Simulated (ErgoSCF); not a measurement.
# BH3Te (SMILES B[TeH]): levels of theory compared

We compute a comparison of 3 runs (HF/STO-3G, HF/3-21G, KT1/3-21G) of BH3Te. 

The results are computed with ErgoSCF 3.8.

3 further runs of the same task are left out: 3 set aside as unsound or not needed.

## Step 1: The system as given

BH3Te: 5 atoms, total charge 0, spin state singlet. As SMILES, `B[TeH]`. The shape comes from GFN2-xTB, which is rough for such elements, and wasn't checked as a minimum.

Bond lengths: B1–Te2 2.079 Å, B1–H3 1.165 Å, B1–H4 1.167 Å, Te2–H5 1.644 Å. Angles: B1–Te2–H5 95.8°, Te2–B1–H3 122.4°, Te2–B1–H4 118.1°, H3–B1–H4 119.5°.

## Step 2: The energy at HF/STO-3G (run 1)

run.inp

```
set_nthreads(1)
molecule_inline
B     -0.13791221    -1.27388328     0.36787298
Te     0.31333549     2.55986080     1.10042532
H     -0.27795982    -2.07707357    -1.67705635
H     -0.25575553    -2.65219282     2.08578521
H      0.35829207     3.44326997    -1.87700827
EOF
basis = "STO-3G"
scf.output_mulliken_pop = 1
scf.use_diagonalization = 1
scf.max_number_of_iterations = 120
tmpdir = "."
run "HF"
```

The basis set STO-3G is read from a file made from the Basis Set Exchange's data (not shown).

On the command line:

```console
$ ergo < run.inp
```

The log of the run:

```text
[...]
INSC SCF_general constructor, number of basis functions: 35
[...]
INSC Energy   1 =      -6570.20476815032
[...]
INDE E_LUMO =          0.23365850577
[...]
INSC Energy  15 =      -6573.24049078169  ( diff      0.000000000014552 )
[...]
RESC CONVERGED after  15 iterations.
RESC FINAL ENERGY:      -6573.24049078169
[...]
INSC SCF: dipole_moment_x [atomic units] =      -0.01971489
INSC SCF: dipole_moment_y [atomic units] =      -0.09963934
INSC SCF: dipole_moment_z [atomic units] =      -0.44477179
[...]
```

It took 3.9 s on 1 thread of AMD EPYC 9R45 (Zen 5), shared host; peak memory 0.27 GiB.

## Step 3: A single-point energy at HF/3-21G (run 2)

job.ego

```
# BH3Te
set_nthreads(1)
molecule_inline
B   -0.13791221  -1.27388328   0.36787298
Te   0.31333549   2.55986080   1.10042532
H   -0.27795982  -2.07707357  -1.67705635
H   -0.25575553  -2.65219282   2.08578521
H    0.35829207   3.44326997  -1.87700827
EOF
scf.max_number_of_iterations = 120
basis = "3-21G"
tmpdir = "."
scf.output_mulliken_pop = 1
charge = 0
scf.use_diagonalization = 1
run "HF"
```

The basis set 3-21G is read from a file made from the Basis Set Exchange's data (not shown).

On the command line:

```console
$ ergo job.ego
```

The log of the run:

```text
[...]
INSC SCF_general constructor, number of basis functions: 46
[...]
INSC Energy   1 =      -5298.27267326776
[...]
INDE E_LUMO =          0.07305524934
[...]
INSC Energy  17 =      -6608.95790874554  ( diff      0.000000000012733 )
[...]
RESC CONVERGED after  17 iterations.
RESC FINAL ENERGY:      -6608.95790874554
[...]
INSC SCF: dipole_moment_x [atomic units] =      -0.00978887
INSC SCF: dipole_moment_y [atomic units] =      -0.05117673
INSC SCF: dipole_moment_z [atomic units] =      -0.19714029
[...]
```

Wall time 5.7 s (1 thread of AMD EPYC 9R45 (Zen 5), shared host); peak memory 0.27 GiB.

## Step 4: The energy at KT1/3-21G (run 3)

mol.xyz

```xyz
5
BH3Te
B     -0.072980    -0.674110     0.194670
Te     0.165810     1.354620     0.582320
H     -0.147090    -1.099140    -0.887460
H     -0.135340    -1.403480     1.103750
H      0.189600     1.822100    -0.993270
```

On the command line:

```console
$ ergo -m mol.xyz -e 'set_nthreads(1)' -e 'tmpdir = "."' -e 'XC.type = "HiCu"' -e 'scf.output_mulliken_pop = 1' -e 'basis = "3-21G"' -e 'scf.max_number_of_iterations = 80' -e 'run "KT1"'
```

The log of the run:

```text
[...]
INDF Weighted mixed functional:
[...]
INSC Energy   1 =      -5317.70147086872
[...]
INDE PURIFICATION CONVERGED after 40 iterations
[...]
INDE PURIFICATION CONVERGED after 50 iterations
[...]
INDE PURIFICATION CONVERGED after 35 iterations
[...]
INDE PURIFICATION CONVERGED after 35 iterations
[...]
INDE E(LUMO) - E(HOMO) <=          0.16053015713 =          4.36824813062 eV
[...]
INSC Energy  26 =      -6620.04556971969  ( diff     -0.000000000007276 )
[...]
RESC CONVERGED after  26 iterations.
RESC FINAL ENERGY:      -6620.04556971969
[...]
INSC SCF: dipole_moment_x [atomic units] =       0.02812454
INSC SCF: dipole_moment_y [atomic units] =       0.28107280
INSC SCF: dipole_moment_z [atomic units] =      -0.18408380
[...]
```

Wall time 13 s (1 thread of AMD EPYC 9R45 (Zen 5), shared host); peak memory 0.27 GiB.

## Step 5: All runs side by side

```csv
run,level,solver,iteration cap,energy (Eh),dipole moment (D),wall time
1,HF/STO-3G,diagonalisation,120,-6573.240491,1.16,3.9 s
2,HF/3-21G,diagonalisation,120,-6608.957909,0.52,5.7 s
3,KT1/3-21G,purification,80,-6620.045570,0.86,13 s
```

## Step 6: Outcome

| quantity | value |
| --- | --- |
| run 3: total energy | -6620.04557 Eh |
| run 3: dipole moment | 0.86 D |

**Reading.** The dipole moment (its size) runs from 0.52 D (HF/3-21G) to 1.16 D (HF/STO-3G). In run 1 the basis is minimal, so the values are rough. In runs 1, 2, 3 relativity is left out where basis or elements ask for it. All runs together took 22 s, the longest 13 s.
